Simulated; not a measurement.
# C2H10N2Si: molecular dynamics

The plan is to follow the molecule's vibrations and see whether its bonds hold. The start is relaxed first. Runs: 250 steps of 0.5 fs at constant energy, with velocities drawn for 700 K; 250 steps of 0.5 fs under a Langevin thermostat at 300 K. SMILES of the start: CN(C)[SiH2]N.

Program: an electronic-structure code. Level of theory: RKS PBE0-D4/STO-3G. These are calculated values, not measurements.

## 1. The system as given

Bond lengths: Si1–N2 1.820 Å, N2–C3 1.470 Å, C3–H4 1.110 Å, C3–H5 1.110 Å, C3–H6 1.110 Å, N2–C7 1.470 Å, C7–H8 1.110 Å, C7–H9 1.110 Å, C7–H10 1.110 Å, Si1–N11 1.820 Å, N11–H12 1.060 Å, N11–H13 1.060 Å, Si1–H14 1.459 Å, Si1–H15 1.459 Å. Angles (14 of 24 angles, heavy atoms first): Si1–N2–C3 120.0°, Si1–N2–C7 120.0°, C3–N2–C7 120.0°, N2–Si1–N11 109.5°, N2–Si1–H14 109.5°, N2–Si1–H15 109.5°, N11–Si1–H14 109.5°, N11–Si1–H15 109.5°, N2–C3–H4 109.5°, N2–C3–H5 109.5°, N2–C3–H6 109.5°, N2–C7–H8 109.5°, N2–C7–H9 109.5°, N2–C7–H10 109.5°.

Coordinates:

```xyz
15

Si    0.0000    0.0000    0.0000
N     0.0000    0.0000    1.8200
C    -1.2162   -0.3762    2.5550
H    -1.8642   -0.9999    1.9045
H    -0.9378   -0.9533    3.4614
H    -1.7663    0.5401    2.8549
C     1.2162    0.3762    2.5550
H     1.4641   -0.4163    3.2916
H     2.0585    0.4943    1.8418
H     1.0457    1.3351    3.0874
N     1.7163    0.0000   -0.6061
H     2.2145   -0.9180   -0.7868
H     2.2175    0.9180   -0.7783
H    -0.6877    1.1914   -0.4862
H    -0.6877   -1.1914   -0.4862
```

## 2. Relaxing the start

The input, input.yaml:

```yaml
crystal:
  periodic: [false, false, false]
  atoms:
    - { symbol: Si, position_ang: [0.0, 0.0, 0.0] }
    - { symbol: "N", position_ang: [0.0, 0.0, 1.82] }
    - { symbol: C, position_ang: [-1.2162, -0.3762, 2.555] }
    - { symbol: H, position_ang: [-1.8642, -0.9999, 1.9045] }
    - { symbol: H, position_ang: [-0.9378, -0.9533, 3.4614] }
    - { symbol: H, position_ang: [-1.7663, 0.5401, 2.8549] }
    - { symbol: C, position_ang: [1.2162, 0.3762, 2.555] }
    - { symbol: H, position_ang: [1.4641, -0.4163, 3.2916] }
    - { symbol: H, position_ang: [2.0585, 0.4943, 1.8418] }
    - { symbol: H, position_ang: [1.0457, 1.3351, 3.0874] }
    - { symbol: "N", position_ang: [1.7163, 0.0, -0.6061] }
    - { symbol: H, position_ang: [2.2145, -0.918, -0.7868] }
    - { symbol: H, position_ang: [2.2175, 0.918, -0.7783] }
    - { symbol: H, position_ang: [-0.6877, 1.1914, -0.4862] }
    - { symbol: H, position_ang: [-0.6877, -1.1914, -0.4862] }
basis:
  gaussian: { orbitals: STO-3G }
hamiltonian:
  xc: pbe0
  dispersion: d4
relax:
  f_tol: 0.02
  max_steps: 40
```

Command:

```
dft run input.yaml --threads 1 --pin off --max-ram 2048MiB --backend cpu --events-out ev --progress --plain --runs-dir out
```

The program printed:

```text
Warning: RAYON_NUM_THREADS=1 ignored (pool sized by the plan → 1); use --threads N
The last accepted step is kept in <dir> (removed where the run ends without a failure and the disk answers)
Engine: dft, aarch64-unknown-linux-gnu
Functional definition: PBE0
  parameter a = 0.25
  parameter kappa = 0.804
  parameter beta = 0.06672455060314922
  exchange = (1 - a)*pbe_x(kappa = kappa, mu = beta*pi^2/3) + a*exact_x
  correlation = pbe_c(beta = beta)
565 factors; integrals over basis functions are off by at most 1.2e-5 eV
mean field evaluation 1: about -12927.0645 eV, gradient 2.8e1 eV
mean field evaluation 2: about -12927.4538 eV, gradient 2.6e1 eV
mean field evaluation 4: about -12929.3430 eV, gradient 3.0e-1 eV
mean field evaluation 8: about -12929.2838 eV, gradient 1.9e-3 eV
mean field -12929.28376470 eV, -475.1424145696 hartree, gradient 7.4e-6 eV, S^2 0.000000; 0 other end points of the search recorded, 0 dependent functions left out
the calculation of the forces begins
reference -12929.28378567 eV, -475.1424153400 hartree; 25, 25 occupied and 14, 14 virtual orbitals, 565 factors
relax step   1: F+E_penalty+E_count = -12929.54315391 eV  Δ(F+E_penalty+E_count) = +0.000e0 eV  max|allowed force component| = 2.949e0 eV/Å  Δτ_max = 0.0000 Å  (21 SCF iters, accepted)
these checks for a lower state are left out or cut short: starts, cluster_reference, orbital_swaps, neighbouring_geometries, increment
565 factors; integrals over basis functions are off by at most 1.1e-5 eV
mean field evaluation 16: about -12929.7034 eV, gradient 2.1e-1 eV
mean field -12929.70359931 eV, -475.1578432068 hartree, gradient 1.9e-5 eV, S^2 0.000000; 0 other end points of the search recorded, 0 dependent functions left out
the calculation of the forces begins
reference -12929.70362012 eV, -475.1578439717 hartree; 25, 25 occupied and 14, 14 virtual orbitals, 565 factors
relax step   2: F+E_penalty+E_count = -12929.96555550 eV  Δ(F+E_penalty+E_count) = -4.224e-1 eV  max|allowed force component| = 1.262e0 eV/Å  Δτ_max = 0.1169 Å  (24 SCF iters, accepted)
these checks for a lower state are left out or cut short: starts, cluster_reference, orbital_swaps, neighbouring_geometries, increment
565 factors; integrals over basis functions are off by at most 1.2e-5 eV
mean field -12929.77538998 eV, -475.1604814651 hartree, gradient 1.7e-5 eV, S^2 0.000000; 0 other end points of the search recorded, 0 dependent functions left out
the calculation of the forces begins
reference -12929.77541062 eV, -475.1604822237 hartree; 25, 25 occupied and 14, 14 virtual orbitals, 565 factors
relax step   3: F+E_penalty+E_count = -12930.03989548 eV  Δ(F+E_penalty+E_count) = -7.434e-2 eV  max|allowed force component| = 2.550e-1 eV/Å  Δτ_max = 0.0782 Å  (23 SCF iters, accepted)
these checks for a lower state are left out or cut short: starts, cluster_reference, orbital_swaps, neighbouring_geometries, increment
565 factors; integrals over basis functions are off by at most 1.3e-5 eV
mean field evaluation 32: about -12929.7992 eV, gradient 3.1e-4 eV
mean field -12929.79922966 eV, -475.1613575572 hartree, gradient 1.4e-5 eV, S^2 0.000000; 0 other end points of the search recorded, 0 dependent functions left out
the calculation of the forces begins
reference -12929.79925031 eV, -475.1613583162 hartree; 25, 25 occupied and 14, 14 virtual orbitals, 565 factors
relax step   4: F+E_penalty+E_count = -12930.06362081 eV  Δ(F+E_penalty+E_count) = -2.373e-2 eV  max|allowed force component| = 3.328e-1 eV/Å  Δτ_max = 0.0553 Å  (23 SCF iters, accepted)
these checks for a lower state are left out or cut short: starts, cluster_reference, orbital_swaps, neighbouring_geometries, increment
565 factors; integrals over basis functions are off by at most 2.5e-5 eV
mean field -12929.84617766 eV, -475.1630828644 hartree, gradient 1.5e-5 eV, S^2 0.000000; 0 other end points of the search recorded, 0 dependent functions left out
the calculation of the forces begins
reference -12929.84619812 eV, -475.1630836164 hartree; 25, 25 occupied and 14, 14 virtual orbitals, 565 factors
relax step   5: F+E_penalty+E_count = -12930.11006537 eV  Δ(F+E_penalty+E_count) = -4.644e-2 eV  max|allowed force component| = 1.101e0 eV/Å  Δτ_max = 0.1904 Å  (30 SCF iters, accepted)
these checks for a lower state are left out or cut short: starts, cluster_reference, orbital_swaps, neighbouring_geometries, increment
566 factors; integrals over basis functions are off by at most 2.3e-5 eV
mean field -12929.89000869 eV, -475.1646936253 hartree, gradient 2.0e-5 eV, S^2 0.000000; 0 other end points of the search recorded, 0 dependent functions left out
the calculation of the forces begins
reference -12929.89002902 eV, -475.1646943721 hartree; 25, 25 occupied and 14, 14 virtual orbitals, 566 factors
relax step   6: F+E_penalty+E_count = -12930.15453171 eV  Δ(F+E_penalty+E_count) = -4.447e-2 eV  max|allowed force component| = 6.799e-1 eV/Å  Δτ_max = 0.0914 Å  (22 SCF iters, accepted)
these checks for a lower state are left out or cut short: starts, cluster_reference, orbital_swaps, neighbouring_geometries, increment
566 factors; integrals over basis functions are off by at most 2.2e-5 eV
mean field -12929.91859919 eV, -475.1657443068 hartree, gradient 1.2e-5 eV, S^2 0.000000; 0 other end points of the search recorded, 0 dependent functions left out
the calculation of the forces begins
reference -12929.91861923 eV, -475.1657450429 hartree; 25, 25 occupied and 14, 14 virtual orbitals, 566 factors
relax step   7: F+E_penalty+E_count = -12930.18205709 eV  Δ(F+E_penalty+E_count) = -2.753e-2 eV  max|allowed force component| = 2.226e-1 eV/Å  Δτ_max = 0.2000 Å  (24 SCF iters, accepted)
these checks for a lower state are left out or cut short: starts, cluster_reference, orbital_swaps, neighbouring_geometries, increment
566 factors; integrals over basis functions are off by at most 2.2e-5 eV
mean field -12929.93627769 eV, -475.1663939797 hartree, gradient 2.1e-5 eV, S^2 0.000000; 0 other end points of the search recorded, 0 dependent functions left out
the calculation of the forces begins
reference -12929.93629763 eV, -475.1663947122 hartree; 25, 25 occupied and 14, 14 virtual orbitals, 566 factors
relax step   8: F+E_penalty+E_count = -12930.20022423 eV  Δ(F+E_penalty+E_count) = -1.817e-2 eV  max|allowed force component| = 3.559e-1 eV/Å  Δτ_max = 0.1258 Å  (23 SCF iters, accepted)
these checks for a lower state are left out or cut short: starts, cluster_reference, orbital_swaps, neighbouring_geometries, increment
566 factors; integrals over basis functions are off by at most 2.1e-5 eV
mean field evaluation 64: about -12929.9686 eV, gradient 1.8e0 eV
mean field -12929.94082436 eV, -475.1665610665 hartree, gradient 1.7e-5 eV, S^2 0.000000; 0 other end points of the search recorded, 0 dependent functions left out
the calculation of the forces begins
reference -12929.94084420 eV, -475.1665617957 hartree; 25, 25 occupied and 14, 14 virtual orbitals, 566 factors
relax step   9: F+E_penalty+E_count = -12930.20510749 eV  Δ(F+E_penalty+E_count) = -4.883e-3 eV  max|allowed force component| = 8.561e-2 eV/Å  Δτ_max = 0.0642 Å  (23 SCF iters, accepted)
these checks for a lower state are left out or cut short: starts, cluster_reference, orbital_swaps, neighbouring_geometries, increment
566 factors; integrals over basis functions are off by at most 2.1e-5 eV
mean field -12929.94255346 eV, -475.1666246099 hartree, gradient 1.7e-5 eV, S^2 0.000000; 0 other end points of the search recorded, 0 dependent functions left out
the calculation of the forces begins
reference -12929.94257330 eV, -475.1666253388 hartree; 25, 25 occupied and 14, 14 virtual orbitals, 566 factors
relax step  10: F+E_penalty+E_count = -12930.20678746 eV  Δ(F+E_penalty+E_count) = -1.680e-3 eV  max|allowed force component| = 3.424e-2 eV/Å  Δτ_max = 0.0282 Å  (25 SCF iters, accepted)
these checks for a lower state are left out or cut short: starts, cluster_reference, orbital_swaps, neighbouring_geometries, increment
566 factors; integrals over basis functions are off by at most 2.1e-5 eV
mean field -12929.94280376 eV, -475.1666338081 hartree, gradient 1.6e-5 eV, S^2 0.000000; 0 other end points of the search recorded, 0 dependent functions left out
the calculation of the forces begins
reference -12929.94282358 eV, -475.1666345367 hartree; 25, 25 occupied and 14, 14 virtual orbitals, 566 factors
relax step  11: F+E_penalty+E_count = -12930.20692039 eV  Δ(F+E_penalty+E_count) = -1.329e-4 eV  max|allowed force component| = 7.983e-2 eV/Å  Δτ_max = 0.0480 Å  (24 SCF iters, accepted)
these checks for a lower state are left out or cut short: starts, cluster_reference, orbital_swaps, neighbouring_geometries, increment
566 factors; integrals over basis functions are off by at most 2.1e-5 eV
mean field -12929.94311196 eV, -475.1666451345 hartree, gradient 1.7e-5 eV, S^2 0.000000; 0 other end points of the search recorded, 0 dependent functions left out
the calculation of the forces begins
reference -12929.94313178 eV, -475.1666458627 hartree; 25, 25 occupied and 14, 14 virtual orbitals, 566 factors
relax step  12: F+E_penalty+E_count = -12930.20719730 eV  Δ(F+E_penalty+E_count) = -2.769e-4 eV  max|allowed force component| = 1.971e-2 eV/Å  Δτ_max = 0.0160 Å  (26 SCF iters, accepted)
566 factors; integrals over basis functions are off by at most 2.1e-5 eV
mean field evaluation 96: about -12929.9864 eV, gradient 1.5e0 eV
mean field -12929.94311196 eV, -475.1666451345 hartree, gradient 1.7e-5 eV, S^2 0.000000; 1 other end points of the search recorded, 0 dependent functions left out
the calculation of the forces begins
reference -12929.94313178 eV, -475.1666458627 hartree; 25, 25 occupied and 14, 14 virtual orbitals, 566 factors
Total energy: -12930.20721712 eV, -475.1763508199 hartree
Atom 0 at     0.039721     0.117765     0.033680 Å, force    -0.004530     0.003390     0.004286 eV/Å
Atom 1 at     0.227354    -0.367901     1.733512 Å, force     0.004389     0.003125    -0.000042 eV/Å
Atom 2 at    -1.045830    -0.581015     2.467394 Å, force     0.000369     0.001893    -0.003892 eV/Å
Atom 3 at    -1.698616    -1.249901     1.885223 Å, force    -0.000590    -0.000171     0.002209 eV/Å
Atom 4 at    -0.840574    -1.062322     3.438622 Å, force    -0.000335    -0.001904     0.002184 eV/Å
Atom 5 at    -1.611222     0.351109     2.676064 Å, force     0.000791    -0.002541    -0.000170 eV/Å
Atom 6 at     1.134367     0.498342     2.529068 Å, force     0.000002    -0.002308    -0.000434 eV/Å
Atom 7 at     1.343241     0.027821     3.504461 Å, force     0.000853     0.000367     0.001084 eV/Å
Atom 8 at     2.093028     0.615460     1.998825 Å, force    -0.002907     0.001318    -0.000335 eV/Å
Atom 9 at     0.731872     1.512947     2.730944 Å, force    -0.001664    -0.001216    -0.001346 eV/Å
Atom 10 at     1.523064    -0.108670    -0.882242 Å, force     0.013957     0.005906     0.003786 eV/Å
Atom 11 at     1.910274    -1.067539    -0.733371 Å, force    -0.000514     0.012105     0.002045 eV/Å
Atom 12 at     2.276265     0.533163    -0.546834 Å, force    -0.009849    -0.019711    -0.006513 eV/Å
Atom 13 at    -0.319533     1.516242    -0.100139 Å, force     0.001808     0.000687    -0.001265 eV/Å
Atom 14 at    -0.990511    -0.735501    -0.507207 Å, force    -0.001780    -0.000942    -0.001596 eV/Å
Dipole moment:     0.030762     0.098665     0.233089 e Å
```

It took 40 s on 1 thread of Arm Neoverse V1, shared host; peak memory 0.13 GiB.

Step by step:

| step | energy from step 1 (eV) | largest force component (eV/Å) |
| --- | --- | --- |
| 1 | 0.0000 | 2.9492 |
| 2 | -0.4224 | 1.2621 |
| 3 | -0.4967 | 0.2550 |
| 4 | -0.5205 | 0.3328 |
| 5 | -0.5669 | 1.1010 |
| 6 | -0.6114 | 0.6799 |
| 7 | -0.6389 | 0.2226 |
| 8 | -0.6571 | 0.3559 |
| 9 | -0.6620 | 0.0856 |
| 10 | -0.6636 | 0.0342 |
| 11 | -0.6638 | 0.0798 |
| 12 | -0.6640 | 0.0197 |

Step 1 is the start.

After: Bond lengths: Si1–N2 1.778 Å, N2–C3 1.485 Å, C3–H4 1.101 Å, C3–H5 1.103 Å, C3–H6 1.110 Å, N2–C7 1.485 Å, C7–H8 1.103 Å, C7–H9 1.102 Å, C7–H10 1.110 Å, Si1–N11 1.758 Å, N11–H12 1.045 Å, N11–H13 1.045 Å, Si1–H14 1.450 Å, Si1–H15 1.443 Å. Angles (14 of 24 angles, heavy atoms first): Si1–N2–C3 114.9°, Si1–N2–C7 114.7°, C3–N2–C7 110.0°, N2–Si1–N11 112.0°, N2–Si1–H14 112.2°, N2–Si1–H15 105.8°, N11–Si1–H14 106.6°, N11–Si1–H15 109.3°, N2–C3–H4 109.5°, N2–C3–H5 109.8°, N2–C3–H6 114.1°, N2–C7–H8 109.9°, N2–C7–H9 109.6°, N2–C7–H10 114.1°.

## 3. Run 1

250 steps of 0.5 fs at constant energy, with velocities drawn for 700 K, from the relaxed start.

The input, input.yaml:

```yaml
crystal:
  periodic: [false, false, false]
  atoms:
    - { symbol: Si, position_ang: [0.039721, 0.117765, 0.03368] }
    - { symbol: "N", position_ang: [0.227354, -0.367901, 1.733512] }
    - { symbol: C, position_ang: [-1.04583, -0.581015, 2.467394] }
    - { symbol: H, position_ang: [-1.698616, -1.249901, 1.885223] }
    - { symbol: H, position_ang: [-0.840574, -1.062322, 3.438622] }
    - { symbol: H, position_ang: [-1.611222, 0.351109, 2.676064] }
    - { symbol: C, position_ang: [1.134367, 0.498342, 2.529068] }
    - { symbol: H, position_ang: [1.343241, 0.027821, 3.504461] }
    - { symbol: H, position_ang: [2.093028, 0.61546, 1.998825] }
    - { symbol: H, position_ang: [0.731872, 1.512947, 2.730944] }
    - { symbol: "N", position_ang: [1.523064, -0.10867, -0.882242] }
    - { symbol: H, position_ang: [1.910274, -1.067539, -0.733371] }
    - { symbol: H, position_ang: [2.276265, 0.533163, -0.546834] }
    - { symbol: H, position_ang: [-0.319533, 1.516242, -0.100139] }
    - { symbol: H, position_ang: [-0.990511, -0.735501, -0.507207] }
basis:
  gaussian: { orbitals: STO-3G }
hamiltonian:
  xc: pbe0
  dispersion: d4
md:
  timestep: 0.5
  n_steps: 250
  ensemble: nve
  temperature: 700.0
  initial_velocities: maxwell_boltzmann
  seed: 721432
```

Command:

```
dft run input.yaml --threads 1 --pin off --max-ram 2048MiB --backend cpu --events-out ev --progress --plain --runs-dir out
```

The program printed, shortened:

```text
Warning: RAYON_NUM_THREADS=1 ignored (pool sized by the plan → 1); use --threads N
[...]
Functional definition: PBE0
[...]
567 factors; integrals over basis functions are off by at most 1.3e-5 eV
[...]
mean field -12929.94311501 eV, -475.1666452464 hartree, gradient 4.0e-5 eV, S^2 0.000000; 0 other end points of the search recorded, 0 dependent functions left out
[...]
reference -12929.94313477 eV, -475.1666459726 hartree; 25, 25 occupied and 14, 14 virtual orbitals, 567 factors
[...]
md step    68: t =    34.00 fs  T =   271.2 K  F+E_penalty+E_count = -12929.48251297 eV  E_kin = 0.455650 eV  conserved = -12929.02686268 eV  (22 SCF iters, 3 dispersion substeps)
md step    69: t =    34.50 fs  T =   263.2 K  F+E_penalty+E_count = -12929.46881221 eV  E_kin = 0.442333 eV  conserved = -12929.02647887 eV  (26 SCF iters, 3 dispersion substeps)
md step    70: t =    35.00 fs  T =   244.5 K  F+E_penalty+E_count = -12929.43615254 eV  E_kin = 0.410902 eV  conserved = -12929.02525043 eV  (26 SCF iters, 3 dispersion substeps)
```

## 4. The log goes on: dynamics from the start

The log, continued, shortened:

```text
md step    71: t =    35.50 fs  T =   226.2 K  F+E_penalty+E_count = -12929.40371695 eV  E_kin = 0.380068 eV  conserved = -12929.02364874 eV  (26 SCF iters, 3 dispersion substeps)
[...]
md step    94: t =    47.00 fs  T =   336.6 K  F+E_penalty+E_count = -12929.58985494 eV  E_kin = 0.565559 eV  conserved = -12929.02429626 eV  (26 SCF iters, 3 dispersion substeps)
[...]
md step   140: t =    70.00 fs  T =   357.7 K  F+E_penalty+E_count = -12929.62501537 eV  E_kin = 0.601031 eV  conserved = -12929.02398433 eV  (25 SCF iters, 3 dispersion substeps)
[...]
md step   162: t =    81.00 fs  T =   357.9 K  F+E_penalty+E_count = -12929.62662611 eV  E_kin = 0.601434 eV  conserved = -12929.02519174 eV  (25 SCF iters, 3 dispersion substeps)
md step   163: t =    81.50 fs  T =   388.4 K  F+E_penalty+E_count = -12929.68018795 eV  E_kin = 0.652612 eV  conserved = -12929.02757591 eV  (25 SCF iters, 3 dispersion substeps)
```

## 5. More of the same log: dynamics from the start

Output, continued, shortened:

```text
md step   164: t =    82.00 fs  T =   398.3 K  F+E_penalty+E_count = -12929.69801329 eV  E_kin = 0.669270 eV  conserved = -12929.02874346 eV  (25 SCF iters, 3 dispersion substeps)
[...]
md step   182: t =    91.00 fs  T =   315.7 K  F+E_penalty+E_count = -12929.55790597 eV  E_kin = 0.530530 eV  conserved = -12929.02737604 eV  (26 SCF iters, 3 dispersion substeps)
[...]
Atom 11 at     2.146362    -0.692139    -0.425037 Å, force     0.613253    -0.528342    -0.024280 eV/Å
Atom 12 at     2.064407     0.902024    -0.429850 Å, force     0.905626     1.951623     0.862060 eV/Å
Atom 13 at    -0.528208     1.311043    -0.324577 Å, force    -0.373629    -0.309279     0.320279 eV/Å
Atom 14 at    -0.966480    -1.081963    -0.475530 Å, force     0.910750     0.748829     0.123290 eV/Å
Dipole moment:    -0.018461     0.122160     0.283890 e Å
```

Run time: 13 min. Hardware: 1 thread of Arm Neoverse V1, shared host; peak memory 0.1 GiB.

## 6. What the atoms did

The trajectory, every 18 steps (energies from step 0):

| time (fs) | T (K) | potential energy change (meV/atom) | total energy change (meV/atom) |
| --- | --- | --- | --- |
| 0.0 | 700 | 0.0 | 0.00 |
| 9.0 | 391 | 34.9 | 0.21 |
| 18.0 | 370 | 37.2 | 0.32 |
| 27.0 | 384 | 35.9 | 0.50 |
| 36.0 | 222 | 54.1 | 0.56 |
| 45.0 | 289 | 46.5 | 0.47 |
| 54.0 | 419 | 31.8 | 0.31 |
| 63.0 | 384 | 35.7 | 0.27 |
| 72.0 | 416 | 32.2 | 0.34 |
| 81.0 | 358 | 38.7 | 0.38 |
| 90.0 | 243 | 51.7 | 0.49 |
| 99.0 | 379 | 36.4 | 0.40 |
| 108.0 | 318 | 43.1 | 0.34 |
| 117.0 | 426 | 30.8 | 0.18 |
| 125.0 | 395 | 34.5 | 0.36 |

time (fs), T (K) and a bar:
```
      0.0        700 ##############################
      5.5        343 #######
     11.0        336 #######
     16.5        241 #
     21.5        329 #######
     27.0        384 ##########
     32.5        226 
     38.0        379 ##########
     43.5        379 ##########
     49.0        474 ################
     54.5        381 ##########
     60.0        301 #####
     65.0        272 ###
     70.5        349 ########
     76.0        350 ########
     81.5        388 ##########
     87.0        390 ##########
     92.5        294 ####
     98.0        374 #########
    103.5        314 ######
    108.5        286 ####
    114.0        308 #####
    119.5        274 ###
    125.0        395 ###########
```

Maxima of the velocity power spectrum (cm⁻¹, relative height; resolution about 530 cm⁻¹): 670 (100), 1270 (80), 1670 (51), 2670 (18), 3470 (91).

[end of part 1 of 2]
